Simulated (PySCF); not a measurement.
# PbSe (SMILES [Se][Pb]) at PBE/def2-TZVPP (core potential)

What is the energy change on altering one bond length of PbSe at PBE/def2-TZVPP (core potential)? The job is set up through a Python script.

The results are computed with PySCF 2.14.0.

2 further runs of the same task are left out: 2 set aside as unsound or not needed.

### 1 Starting point

PbSe has 2 atoms, charge 0, and is taken as a singlet. As SMILES, `[Se][Pb]`. The coordinates come from a PBE0-D4/def2-TZVP relaxation.

Bond lengths: Se1–Pb2 2.402 Å.

### 2 The energy at PBE/def2-TZVPP (core potential)

The input, calc.py:

```python
from pyscf import gto, dft

mol = gto.Mole()
mol.atom = '''
Se     0.000000     0.000000    -0.009411
Pb     0.000000     0.000000     4.529995
'''
mol.spin = 0
mol.max_memory = 1860
mol.basis = 'def2-tzvpp'
mol.verbose = 3
mol.unit = 'bohr'
mol.ecp = {'Pb': 'def2-svp'}
mol.build()

calc0 = dft.RKS(mol, xc='pbe')
calc0.conv_tol = 1e-10
calc0.grids.level = 5
calc0.kernel()
if not calc0.converged:
    calc0 = calc0.newton().run(calc0.mo_coeff, calc0.mo_occ)

etot = calc0.e_tot
print('E(%s) = %.9f' % ('PBE', etot))
```

On the command line:

```bash
$ OMP_NUM_THREADS=1 python calc.py
```

The program printed:

```text
converged SCF energy = -2594.16147181769
E(PBE) = -2594.161471818
```

Wall time 10 s (1 thread of Arm Neoverse V2, shared host); peak memory 0.47 GiB.

### 3 The distorted shape

The input, job.py:

```python
from pyscf import gto, dft

mol = gto.M(
    atom='''
Se     0.000000     0.000000    -0.690374
Pb     0.000000     0.000000     4.529995
''',
    basis='def2-tzvpp',
    spin=0,
    unit='bohr',
    ecp={'Pb': 'def2-svp'},
    verbose=4,
    max_memory=1860,
)

calc0 = dft.RKS(mol, xc='pbe')
calc0.grids.level = 5
calc0.conv_tol = 1e-10
calc0.kernel()
if not calc0.converged:
    calc0 = calc0.newton().run(calc0.mo_coeff, calc0.mo_occ)

etot = calc0.e_tot
print(f'total energy: {etot:.8f} hartree')
```

On the command line:

```bash
$ OMP_NUM_THREADS=1 python job.py
```

The program printed:

```text
PySCF version 2.14.0

[INPUT] num. atoms = 2
[INPUT] num. electrons = 56
[INPUT] charge = 0
[INPUT] spin (= nelec alpha-beta = 2S) = 0
[INPUT] symmetry False subgroup None
[INPUT] Mole.unit = bohr
[INPUT] Symbol           X                Y                Z      unit          X                Y                Z       unit  Magmom
[INPUT]  1 Se     0.000000000000   0.000000000000  -0.365330187812 AA    0.000000000000   0.000000000000  -0.690374000000 Bohr   0.0
[INPUT]  2 Pb     0.000000000000   0.000000000000   2.397170119582 AA    0.000000000000   0.000000000000   4.529995000000 Bohr   0.0

nuclear repulsion = 143.284890397594
number of shells = 32
number of NR pGTOs = 194
number of NR cGTOs = 98
basis = def2-tzvpp
ecp = {'Pb': 'def2-svp'}

[... 64 lines left out ...]
converged SCF energy = -2594.1406342299
total energy: -2594.14063423 hartree
```

Run time: 10 s. Hardware: 1 thread of Arm Neoverse V2, shared host; peak memory 0.47 GiB.

### 4 What came out

At PBE/def2-TZVPP (core potential):

| quantity | value |
| --- | --- |
| first shape: total energy | -2594.16147 Eh |
| first shape: dipole moment | 3.50 D |
| first shape: HOMO energy | -5.86 eV |
| first shape: LUMO energy | -3.09 eV |
| first shape: HOMO–LUMO gap | 2.77 eV |
| distorted shape: total energy | -2594.14063 Eh |
| distorted shape: dipole moment | 4.82 D |
| distorted shape: HOMO energy | -5.35 eV |
| distorted shape: LUMO energy | -3.61 eV |
| distorted shape: HOMO–LUMO gap | 1.74 eV |
| energy change with the Se1–Pb2 bond stretched from 2.402 to 2.763 Å | 0.567 eV |

With the Se1–Pb2 bond stretched from 2.402 to 2.763 Å the energy rises by 0.57 eV (54.7 kJ/mol). The first shape isn't relaxed at this level, so the change isn't measured from a minimum.
